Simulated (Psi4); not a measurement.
# CH5Sb (SMILES [CH3][SbH2]) at MP2/def2-SVPD (core potential)

What is the vertical ionisation energy of CH5Sb at MP2/def2-SVPD (core potential)? 

The calculation is run with Psi4 1.11.

2 further runs of the same task are left out: 2 set aside as unsound or not needed.

### Step 1. The structure to begin with

CH5Sb has 7 atoms, charge 0, and is taken as a singlet. SMILES: `[CH3][SbH2]`. The coordinates come from a PBE0-D4/def2-TZVP relaxation.

Bond lengths: C1–Sb2 2.162 Å, C1–H3 1.090 Å, C1–H4 1.090 Å, C1–H5 1.088 Å, Sb2–H6 1.711 Å, Sb2–H7 1.711 Å. Angles: C1–Sb2–H6 94.2°, C1–Sb2–H7 94.2°, Sb2–C1–H3 108.7°, Sb2–C1–H4 108.7°, Sb2–C1–H5 111.0°, H6–Sb2–H7 91.2°, H3–C1–H4 108.9°, H3–C1–H5 109.8°, H4–C1–H5 109.7°.

### Step 2. A single-point energy at MP2/def2-SVPD (core potential)

input.inp

```
memory 1.6 GB

molecule molecule1 {
  0 1
  C     -0.610500    -0.478700    -0.404800
  Sb     0.668300     0.179800     1.208900
  H     -0.439300    -1.541500    -0.574800
  H     -1.649200    -0.331800    -0.109300
  H     -0.405800     0.077200    -1.317100
  H      0.411600     1.843100     0.900200
  H      2.086100     0.183800     0.251100
  symmetry c1
  no_reorient
  no_com
}

set basis def2-SVPD
set puream true
set e_convergence 1e-09
set d_convergence 1e-08
set scf_type pk
set num_frozen_docc 5
set mp2_type conv

e, wfn = energy('mp2', return_wfn=True)
print_variables()
```

Run with:

```
$ psi4 input.inp input.out -n 1
```

input.out:

```text
[...]
    !!!  WARNING: ECP capability is in beta. Please check occupations closely.  !!!
[...]
  Running in c1 symmetry.
[...]
  Nuclear repulsion =   74.458624455625881
[...]
  Multiplicity = 1
[...]
  Nalpha       = 17
  Nbeta        = 17
[...]
    Number of basis functions: 92
[...]
   @RHF iter   1:  -279.83025966053441   -1.80812e+00   5.39257e-03 DIIS/ADIIS
[...]
   @RHF iter  11:  -279.97856228182917   -1.08002e-11   4.21155e-09 DIIS
[...]
    Orbital Energies [Eh]
    ---------------------
    Doubly Occupied:
       1A    -11.236324     2A     -6.514307     3A     -4.584888
       4A     -4.584640     5A     -4.578852     6A     -1.616885
       7A     -1.616247     8A     -1.609835     9A     -1.609790
      10A     -1.605753    11A     -0.936844    12A     -0.715295
      13A     -0.568563    14A     -0.568430    15A     -0.447792
      16A     -0.429109    17A     -0.338956
[...]
  @RHF Final Energy:  -279.97856228182917
   => Energetics <=
    Nuclear Repulsion Energy =             74.4586244556258805
    One-Electron Energy =                -621.7493543662158118
    Two-Electron Energy =                 267.3121676287607329
    Total Energy =                       -279.9785622818291699
[...]
 Multipole Moments:
 ------------------------------------------------------------------------------------
     Multipole            Electronic (a.u.)      Nuclear  (a.u.)        Total (a.u.)
 ------------------------------------------------------------------------------------
 L = 1.  Multiply by 2.5417464519 to convert [e a0] to [Debye]
 Dipole X            :        -22.3422984           22.1311496           -0.2111488
 Dipole Y            :         -2.9685278            2.8232508           -0.1452770
 Dipole Z            :        -46.5210731           46.3474230           -0.1736502
 Magnitude           :                                                    0.3095862
[...]
	SCS-MP2 Total Energy (a.u.)        :  -280.27577676183864
	SOS-MP2 Total Energy (a.u.)        :  -280.25453954474585
	SCSN-MP2 Total Energy (a.u.)       :  -280.09069478807913
[...]
	SOS-PI-MP2 Total Energy (a.u.)     :  -280.30053575523198
[...]
	MP2 Total Energy (a.u.)            :  -280.27225498553815
[...]
```

It took 9.3 s on 1 thread of Intel Xeon Platinum 8259CL at 2.50GHz (Skylake/Cascade Lake), shared host; peak memory 0.49 GiB.

### Step 3. The doublet cation at the same level

ch5sb.inp

```
memory 1.6 GB

molecule {
  1 2
  C
  Sb 1 2.161708
  H 1 1.089841 2 108.69781
  H 1 1.089861 3 108.87169 2 -118.23486
  H 1 1.087758 3 109.75412 4 -120.14193
  H 2 1.711069 1 94.16847 5 46.0555
  H 2 1.71101 6 91.20609 1 94.28823
  symmetry c1
  no_reorient
  no_com
}

set basis def2-SVPD
set reference uhf
set puream true
set e_convergence 1e-09
set d_convergence 1e-08
set scf_type pk
set num_frozen_docc 5
set mp2_type conv
set maxiter 200

result = energy('mp2')
print_variables()
```

Run with:

```
$ psi4 -n 1 ch5sb.inp ch5sb.out
```

ch5sb.out:

```text
[...]
    !!!  WARNING: ECP capability is in beta. Please check occupations closely.  !!!
[...]
  Running in c1 symmetry.
[...]
  Nuclear repulsion =   74.458615020577241
[...]
  Multiplicity = 2
[...]
  Nalpha       = 17
  Nbeta        = 16
[...]
    Number of basis functions: 92
[...]
   @UHF iter   1:  -279.56709560157884   -1.69484e+00   4.47239e-03 ADIIS/DIIS
[...]
   @UHF iter  17:  -279.67199093485561   -3.29692e-12   6.13713e-09 DIIS
[...]
   @S^2 Observed:                7.614142300E-01
[...]
    Orbital Energies [Eh]
    ---------------------
    Alpha Occupied:
       1A    -11.465307     2A     -6.799924     3A     -4.873548
       4A     -4.865727     5A     -4.864700     6A     -1.900420
       7A     -1.899423     8A     -1.898058     9A     -1.892946
      10A     -1.891349    11A     -1.163513    12A     -0.980384
      13A     -0.787092    14A     -0.781082    15A     -0.688334
      16A     -0.669268    17A     -0.641604
    Alpha Virtual:
      18A     -0.126064    19A     -0.118840    20A     -0.082875
      21A     -0.025378    22A     -0.016309    23A      0.003311
      24A      0.008077    25A      0.028159    26A      0.038214
[...]
  @UHF Final Energy:  -279.67199093485561
   => Energetics <=
    Nuclear Repulsion Energy =             74.4586150205772412
    One-Electron Energy =                -612.9698806888368381
    Two-Electron Energy =                 258.8392747334040109
    Total Energy =                       -279.6719909348556143
  UHF NO Occupations:
  HONO-2 :   15  A 1.9991192
  HONO-1 :   16  A 1.9957038
[...]
 Multipole Moments:
 ------------------------------------------------------------------------------------
     Multipole            Electronic (a.u.)      Nuclear  (a.u.)        Total (a.u.)
 ------------------------------------------------------------------------------------
 L = 1.  Multiply by 2.5417464519 to convert [e a0] to [Debye]
 Dipole X            :          2.9614911           -2.8426243            0.1188668
 Dipole Y            :          1.7894365           -1.7176241            0.0718124
 Dipole Z            :         22.4535279          -22.8312928           -0.3777649
 Magnitude           :                                                    0.4024831
[...]
	SCS-MP2 Total Energy (a.u.)        :  -279.94275755251186
	SOS-MP2 Total Energy (a.u.)        :  -279.92379747504822
	SCSN-MP2 Total Energy (a.u.)       :  -279.77210014386367
[...]
	SOS-PI-MP2 Total Energy (a.u.)     :  -279.96576523174696
[...]
	MP2 Total Energy (a.u.)            :  -279.93870995074036
[...]
```

It took 9.9 s on 1 thread of Intel Xeon Platinum 8259CL at 2.50GHz (Skylake/Cascade Lake), shared host; peak memory 0.49 GiB.

### Step 4. Summary of results

At MP2/def2-SVPD (core potential), 5 core orbitals frozen:

```
                                                                  quantity          value
                                               singlet CH5Sb: total energy  -280.27225 Eh
                        singlet CH5Sb: HOMO energy (Hartree–Fock orbitals)       -9.22 eV
                        singlet CH5Sb: LUMO energy (Hartree–Fock orbitals)        2.14 eV
                      singlet CH5Sb: HOMO–LUMO gap (Hartree–Fock orbitals)       11.36 eV
                singlet CH5Sb: correlation energy (5 core orbitals frozen)     -293.7 mEh
                                              doublet cation: total energy  -279.93871 Eh
doublet cation: HOMO energy (Hartree–Fock orbitals) (highest over α and β)      -17.32 eV
 doublet cation: LUMO energy (Hartree–Fock orbitals) (lowest over α and β)       -7.52 eV
               doublet cation: correlation energy (5 core orbitals frozen)     -266.7 mEh
                         doublet cation: ⟨S²⟩ of the reference determinant          0.761
                        vertical ionisation energy (to the doublet cation)       9.076 eV
```

**Reading.** Removing an electron at fixed nuclei costs 9.08 eV (876 kJ/mol).
